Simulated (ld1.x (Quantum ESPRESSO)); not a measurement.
**A TM potential for tungsten, from input to tests**

Do these settings give a usable potential? It is generated, then checked for transferability, scattering, ghosts and hardness.

The numbers are computed with ld1.x (Quantum ESPRESSO) 7.5 (PBEsol, scalar-relativistic, spin-unpolarised reference atom).

## (1) Settings

The settings as typed:

| Property | Result |
| --- | --- |
| element | tungsten (W, Z = 74) |
| type | norm-conserving Troullier–Martins (Kleinman–Bylander form) |
| frozen core | [Xe] 4f14 |
| valence charge | 6 |
| reference configuration | 5d4 6s2 6p0 |
| partial waves | 6s (bound): rc 2.45 bohr; 6p (bound, empty): rc 3.05 bohr; 5d (bound): rc 1.80 bohr; 5f channel at 0.4 Ry: rc 2.35 bohr |
| local potential | the f channel |
| core correction | a·sin(br)/r model core, default radius (core density twice the valence density) |

An earlier all-electron run gives the scale for the radii.

All-electron outer shells of the reference configuration (PBEsol, scalar-relativistic, ld1.x):

```json
{"shell": "5p", "level (eV)": "-43.22", "outermost node (bohr)": "0.57", "outermost maximum (bohr)": "1.09"}
{"shell": "4f", "level (eV)": "-33.24", "outermost node (bohr)": "–", "outermost maximum (bohr)": "0.43"}
{"shell": "6s", "level (eV)": "-5.75", "outermost node (bohr)": "1.28", "outermost maximum (bohr)": "2.64"}
{"shell": "5d", "level (eV)": "-4.51", "outermost node (bohr)": "0.63", "outermost maximum (bohr)": "1.49"}
{"shell": "6p", "level (eV)": "-1.33", "outermost node (bohr)": "1.54", "outermost maximum (bohr)": "3.70"}
```

## (2) Generating the potential

Input file W.in:

```
 &input
   title='W', zed=74., rel=1, dft='PBESOL', iswitch=3,
   config='[Xe] 4f14 5d4 5f-2 6s2 6p0',
   nld=4, rlderiv=3.30, eminld=-2.0, emaxld=5.0, deld=0.02
 /
 &inputp
   pseudotype=2, tm=.true., lloc=3,
   nlcc=.true.,
   file_pseudopw='W.UPF', file_wfcaegen='ae.wfc', file_wfcncgen='nc.wfc', file_beta='beta', file_chi='chi'
 /
4
6S  1  0   2.00   0.00  2.45  2.45  0.0
6P  2  1   0.00   0.00  3.05  3.05  0.0
5D  3  2   4.00   0.00  1.80  1.80  0.0
5F  4  3  -2.00   0.40  2.35  2.35  0.0
 &test
   configts(1)='5d4 6s2 6p0'
 /
```

Run with:

```console
ld1.x < W.in > W.out
```

Output in W.out (without the banner and most projector matrices):

```text
     Program LD1 v.7.5
     --------------------------- All-electron run ----------------------------

     W
     scalar relativistic calculation

     atomic number is 74.00
     dft =PBESOL   lsd =0 sic =0 latt =0  beta=0.20 tr2=1.0E-14
     Exchange-correlation= PBESOL
                           (   1   4  10   8   0   0   0)
     mesh =1273 r(mesh) =  99.08072 a.u. xmin = -7.00 dx = 0.01250
     1 Ry =  13.60569312 eV, c = 137.03599908

     n l     nl                  e(Ry)          e(Ha)          e(eV)
     1 0     1S 1( 2.00)     -5106.1401     -2553.0700    -69472.5750
     2 0     2S 1( 2.00)      -881.3270      -440.6635    -11991.0646
     2 1     2P 1( 6.00)      -770.7920      -385.3960    -10487.1593
     3 0     3S 1( 2.00)      -202.9587      -101.4793     -2761.3933
     3 1     3P 1( 6.00)      -170.2322       -85.1161     -2316.1277
     4 0     4S 1( 2.00)       -41.8458       -20.9229      -569.3409
     4 1     4P 1( 6.00)       -31.1112       -15.5556      -423.2890
     3 2     3D 1(10.00)      -132.5923       -66.2962     -1804.0105
     5 0     5S 1( 2.00)        -5.8143        -2.9071       -79.1074
     5 1     5P 1( 6.00)        -3.1767        -1.5883       -43.2212
     4 2     4D 1(10.00)       -17.5123        -8.7561      -238.2667
     4 3     4F 1(14.00)        -2.4430        -1.2215       -33.2382
     5 2     5D 1( 4.00)        -0.3316        -0.1658        -4.5117
     6 0     6S 1( 2.00)        -0.4223        -0.2112        -5.7458
     6 1     6P 1( 0.00)        -0.0979        -0.0489        -1.3315

     final scf error:  2.3E-15 reached in  33 iterations

     Etot =  -32275.537659 Ry,  -16137.768830 Ha, -439131.060773 eV

     Ekin =   35567.121355 Ry,   17783.560677 Ha,  483915.338422 eV
     Encl =  -79818.466412 Ry,  -39909.233206 Ha,-1085985.559547 eV
     Eh   =   12611.683664 Ry,    6305.841832 Ha,  171590.697692 eV
     Exc  =    -635.876266 Ry,    -317.938133 Ha,   -8651.537340 eV

     normalization and overlap integrals

     s(1S/1S) =  1.000000  <r> =   0.0183  <r2> =    0.0005  r(max) =   0.0115
     s(2S/2S) =  1.000000  <r> =   0.0776  <r2> =    0.0071  r(max) =   0.0653
     s(2P/2P) =  1.000000  <r> =   0.0694  <r2> =    0.0059  r(max) =   0.0541
     s(3S/3S) =  1.000000  <r> =   0.2011  <r2> =    0.0462  r(max) =   0.1842
     s(3P/3P) =  1.000000  <r> =   0.2014  <r2> =    0.0470  r(max) =   0.1842
     s(4S/4S) =  1.000000  <r> =   0.4496  <r2> =    0.2282  r(max) =   0.4204
     s(4P/4P) =  1.000000  <r> =   0.4781  <r2> =    0.2601  r(max) =   0.4419
     s(3D/3D) =  1.000000  <r> =   0.1824  <r2> =    0.0390  r(max) =   0.1490
     s(5S/5S) =  1.000000  <r> =   1.0667  <r2> =    1.2791  r(max) =   0.9593
     s(5P/5P) =  1.000000  <r> =   1.2493  <r2> =    1.7719  r(max) =   1.0870
     s(4D/4D) =  1.000000  <r> =   0.5115  <r2> =    0.3032  r(max) =   0.4531
     s(4F/4F) =  1.000000  <r> =   0.6078  <r2> =    0.4646  r(max) =   0.4310
     s(5D/5D) =  1.000000  <r> =   2.0716  <r2> =    5.2601  r(max) =   1.4858
     s(6S/6S) =  1.000000  <r> =   3.1621  <r2> =   11.4190  r(max) =   2.6404
     s(6P/6P) =  1.000000  <r> =   4.7859  <r2> =   27.0086  r(max) =   3.7004

     ------------------------ End of All-electron run ------------------------

     --------------------- Generating NC pseudopotential ---------------------

      Generating local pot.: lloc=3, matching radius rcloc =   2.3500

      Computing core charge for nlcc:

       r > 1.58 : true rho core
       r < 1.58 : rho core = a sin(br)/r    a=   6.15  b=   1.68

      Integrated core pseudo-charge :   7.68

      Wfc   6S  rcut= 2.450  Using Troullier-Martins method

      Wfc   6P  rcut= 3.068  Using Troullier-Martins method

      Wfc   5D  rcut= 1.815  Using Troullier-Martins method

     ------------------- End of pseudopotential generation -------------------

     [... the all-electron block is printed once more ...]


     Computing logarithmic derivative in   3.28611
     Computing logarithmic derivative in   3.28611
     Computing the partial wave expansion
     R is outside the sphere for l=    0 j= 0.00
     R is outside the sphere for l=    1 j= 0.00
     R is outside the sphere for l=    2 j= 0.00
       no projector for channel:   3

     ---------------------- Testing the pseudopotential ----------------------

     W
     scalar relativistic calculation

     atomic number is 74.00   valence charge is  6.00
     dft =PBESOL   lsd =0 sic =0 latt =0  beta=0.20 tr2=1.0E-14
     mesh =1273 r(mesh) =  99.08072 xmin = -7.00 dx = 0.01250

     n l     nl             e AE (Ry)        e PS (Ry)    De AE-PS (Ry)
     3 2     5D   1( 4.00)       -0.33160       -0.33160       -0.00000
     1 0     6S   1( 2.00)       -0.42231       -0.42231        0.00000
     2 1     6P   1( 0.00)       -0.09787       -0.09787       -0.00000

     eps = 1.8E-15  iter =  4

     Etot =  -32275.537659 Ry,  -16137.768830 Ha, -439131.060773 eV
     Etotps =   -23.716524 Ry,     -11.858262 Ha,    -322.679741 eV

     Ekin =      13.022261 Ry,       6.511131 Ha,     177.176888 eV
     Encl =     -37.199581 Ry,     -18.599791 Ha,    -506.126085 eV
     Ehrt =      13.462528 Ry,       6.731264 Ha,     183.167023 eV
     Ecxc =     -13.600468 Ry,      -6.800234 Ha,    -185.043788 eV
     (Ecc =      -8.671091 Ry,      -4.335546 Ha,    -117.976207 eV)
     Epseu=       0.598736 Ry,       0.299368 Ha,       8.146220 eV

     ---------------------- End of pseudopotential test ----------------------
```

Wall time 2.8 s (1 thread of Neoverse-V1, shared host). This counts the later configuration tests of the new file too.

Partial waves on a coarse radial grid (AE all-electron, PS pseudo):

| r (bohr) | 6s AE | 6s PS | 6p AE | 6p PS |
| --- | --- | --- | --- | --- |
| 0.152 | -0.1294 | 0.0134 | -0.0798 | 0.0014 |
| 0.305 | 0.1594 | 0.0278 | 0.0914 | 0.0054 |
| 0.458 | 0.0956 | 0.0444 | 0.0860 | 0.0123 |
| 0.610 | -0.1448 | 0.0643 | -0.0451 | 0.0220 |
| 0.762 | -0.2845 | 0.0888 | -0.1534 | 0.0346 |
| 0.915 | -0.2866 | 0.1197 | -0.1995 | 0.0503 |
| 1.068 | -0.1944 | 0.1583 | -0.1904 | 0.0691 |
| 1.220 | -0.0581 | 0.2053 | -0.1450 | 0.0911 |
| 1.372 | 0.0886 | 0.2611 | -0.0797 | 0.1164 |
| 1.525 | 0.2267 | 0.3248 | -0.0058 | 0.1451 |
| 1.678 | 0.3457 | 0.3928 | 0.0689 | 0.1770 |
| 1.830 | 0.4416 | 0.4598 | 0.1393 | 0.2114 |
| 1.982 | 0.5156 | 0.5206 | 0.2038 | 0.2478 |
| 2.135 | 0.5698 | 0.5706 | 0.2616 | 0.2857 |
| 2.288 | 0.6063 | 0.6063 | 0.3119 | 0.3234 |
| 2.440 | 0.6277 | 0.6277 | 0.3548 | 0.3593 |
| 2.592 | 0.6369 | 0.6369 | 0.3909 | 0.3922 |
| 2.745 | 0.6362 | 0.6362 | 0.4209 | 0.4211 |
| 2.898 | 0.6274 | 0.6274 | 0.4449 | 0.4449 |
| 3.050 | 0.6124 | 0.6124 | 0.4635 | 0.4635 |
| 3.202 | 0.5927 | 0.5927 | 0.4774 | 0.4774 |
| 3.355 | 0.5693 | 0.5693 | 0.4871 | 0.4871 |
| 3.508 | 0.5435 | 0.5435 | 0.4930 | 0.4930 |
| 3.660 | 0.5161 | 0.5161 | 0.4955 | 0.4955 |
| 3.812 | 0.4879 | 0.4879 | 0.4952 | 0.4952 |
| 3.965 | 0.4591 | 0.4591 | 0.4923 | 0.4923 |

[end of part 1 of 2]
